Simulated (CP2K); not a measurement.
# PM3 run of C2H5BO (SMILES B1CCO1)

What is the vertical ionisation energy of C2H5BO at PM3? 

Program for the calculation: CP2K 2026.2.

4 further runs of the same task are left out: 4 set aside as unsound or not needed.

**1. The system as given**

C2H5BO has 9 atoms, charge 0, and is taken as a singlet. As SMILES, `B1CCO1`. Geometry: relaxed at PBE0-D4/def2-TZVP.

Bond lengths: B1–C2 1.580 Å, C2–C3 1.533 Å, B1–O4 1.364 Å, C3–O4 1.455 Å, B1–H5 1.195 Å, C2–H6 1.091 Å, C2–H7 1.091 Å, C3–H8 1.092 Å, C3–H9 1.092 Å. Some angles: B1–C2–C3 80.2°, C2–B1–O4 95.4°, C2–C3–O4 93.7°, B1–O4–C3 90.7°, B1–C2–H6 117.4°, B1–C2–H7 117.4°, C3–C2–H6 115.4°, C3–C2–H7 115.4°, C2–B1–H5 139.9°, O4–B1–H5 124.7°.

**2. The energy at PM3**

Input file molecule.xyz:

```xyz
9

B     -0.402600     0.301700    -1.082000
C      0.506000     0.617000     0.171000
C     -0.098600    -0.719600     0.617700
O     -0.884800    -0.878500    -0.596200
H     -0.697000     0.772800    -2.139500
H      0.236300     1.479000     0.782200
H      1.586200     0.614100     0.021000
H     -0.757600    -0.681300     1.487200
H      0.600600    -1.551500     0.721500
```

Input file calc.inp:

```
&GLOBAL
  PROJECT calc
  RUN_TYPE ENERGY
  PRINT_LEVEL MEDIUM
&END GLOBAL

&FORCE_EVAL
  METHOD QS
  &DFT
    &QS
      METHOD PM3
      EPS_DEFAULT 1.0E-10
      &SE
        &COULOMB
          CUTOFF [angstrom] 50
          RC_RANGE [angstrom] 0
        &END COULOMB
        &EXCHANGE
          CUTOFF [angstrom] 50
          RC_RANGE [angstrom] 0
        &END EXCHANGE
      &END SE
    &END QS
    &POISSON
      PERIODIC NONE
      POISSON_SOLVER ANALYTIC
    &END POISSON
    &SCF
      SCF_GUESS ATOMIC
      EPS_SCF 1.0E-06
      MAX_SCF 150
      &DIAGONALIZATION
        ALGORITHM STANDARD
      &END DIAGONALIZATION
      &MIXING
        METHOD DIRECT_P_MIXING
        ALPHA 0.4
      &END MIXING
    &END SCF
    &PRINT
      &MOMENTS
        PERIODIC F
        REFERENCE COM
        MAX_MOMENT 1
      &END MOMENTS
      &MO ON
        ENERGIES T
        OCCUPATION_NUMBERS T
        NDIGITS 6
        &EACH
          QS_SCF 0
        &END EACH
        ADD_LAST NUMERIC
      &END MO
      &HIRSHFELD OFF
      &END HIRSHFELD
    &END PRINT
  &END DFT
  &SUBSYS
    &CELL
      ABC 18.5 19 19.6
      PERIODIC NONE
    &END CELL
    &TOPOLOGY
      COORD_FILE_NAME molecule.xyz
      COORD_FILE_FORMAT XYZ
      &CENTER_COORDINATES
      &END CENTER_COORDINATES
    &END TOPOLOGY
  &END SUBSYS
&END FORCE_EVAL
```

Started as:

```console
$ OMP_NUM_THREADS=1 cp2k.psmp -i calc.inp > calc.out 2>&1
```

Output:

```text
CP2K| version string:                                       CP2K version 2026.2
[...]
 GLOBAL| Method name                                                        CP2K
[...]
 GLOBAL| Run type                                                         ENERGY
[...]
                             - Atoms:                                          9
[...]
                             - Spherical basis functions:                     21
[...]
 Number of electrons:                                                         22
[...]
     1 P_Mix/Diag. 0.40E+00    0.0     0.82921378       -18.5260499279 -1.85E+01
[...]
    17 DIIS/Diag.  0.33E-06    0.0     0.00000086       -24.4851603921 -2.94E-11
  *** SCF run converged in    17 steps ***
  Core-core repulsion energy [eV]:                           1352.81200316154877
  Core Hamiltonian energy [eV]:                             -1036.41218350269787
  Two-electron integral energy [eV]:                        -1965.34983575299134
  Electronic energy [eV]:                                   -2019.08710137919343
  Total energy [eV]:                                         -666.27509821764488
  Atomic reference energy [eV]:                               663.86347373186140
  Heat of formation [kcal/mol]:                               -55.61338621322653
[...]
 SE_DIPOLE| Moment [Debye]         -0.86475818      -0.59228581      -0.86106494
 SE_DIPOLE| Derivative [a.u.]       0.00000000       0.00000000       0.00000000
 ENERGY| Total FORCE_EVAL ( QS ) energy [hartree]            -24.485160392058226
[...]
```

It took 0.22 s on 1 thread of Arm Neoverse V2, shared host.

**3. The doublet cation at the same level**

molecule.xyz is that of step 2.

calc.inp, as its differences from that of step 2:

```diff
@@ -7,4 +7,8 @@
 &FORCE_EVAL
-  METHOD QS
+  METHOD Quickstep
   &DFT
+    CHARGE 1
+    MULTIPLICITY 2
+    SPIN_POLARIZED T
+    ! Quickstep
     &QS
@@ -23,2 +27,3 @@
     &END QS
+    ! cluster boundary conditions
     &POISSON
@@ -39,2 +44,3 @@
     &END SCF
+    ! extra output
     &PRINT
```

Started as:

```console
$ OMP_NUM_THREADS=1 cp2k.psmp -i calc.inp -o calc.out
```

Output:

```text
CP2K| version string:                                       CP2K version 2026.2
[...]
 GLOBAL| Method name                                                        CP2K
[...]
 GLOBAL| Run type                                                         ENERGY
[...]
                             - Atoms:                                          9
[...]
                             - Spherical basis functions:                     21
[...]
 Number of electrons:                                                         11
[...]
     1 P_Mix/Diag. 0.40E+00    0.0     0.41100159       -18.1084899703 -1.81E+01
[...]
    22 DIIS/Diag.  0.16E-06    0.0     0.00000048       -24.0850892748 -4.62E-12
  *** SCF run converged in    22 steps ***
  Core-core repulsion energy [eV]:                           1352.81200316154877
  Core Hamiltonian energy [eV]:                             -1010.67554211542472
  Two-electron integral energy [eV]:                        -1995.05014104389602
  Electronic energy [eV]:                                   -2008.20061263737261
  Total energy [eV]:                                         -655.38860947582407
  Atomic reference energy [eV]:                               663.86347373186140
  Heat of formation [kcal/mol]:                               195.43502802948126
[...]
 SE_DIPOLE| Moment [Debye]         -1.79696530      -2.70550150      -0.11297283
 SE_DIPOLE| Derivative [a.u.]       0.00000000       0.00000000       0.00000000
 ENERGY| Total FORCE_EVAL ( QS ) energy [hartree]            -24.085089274793170
[...]
```

Wall time 0.24 s (1 thread of Arm Neoverse V2, shared host).

**4. Outcome**

Level: PM3.

| quantity | value |
| --- | --- |
| singlet C2H5BO: total energy | -24.48516 Eh |
| singlet C2H5BO: dipole moment | 1.36 D |
| singlet C2H5BO: HOMO energy | -11.22 eV |
| singlet C2H5BO: heat of formation | -55.6 kcal/mol |
| doublet cation: total energy | -24.08509 Eh |
| doublet cation: HOMO energy (highest over α and β) | -17.92 eV |
| doublet cation: heat of formation | 195.4 kcal/mol |
| vertical ionisation energy (to the doublet cation) | 10.886 eV |

The vertical ionisation energy comes to 10.89 eV (251 kcal/mol).
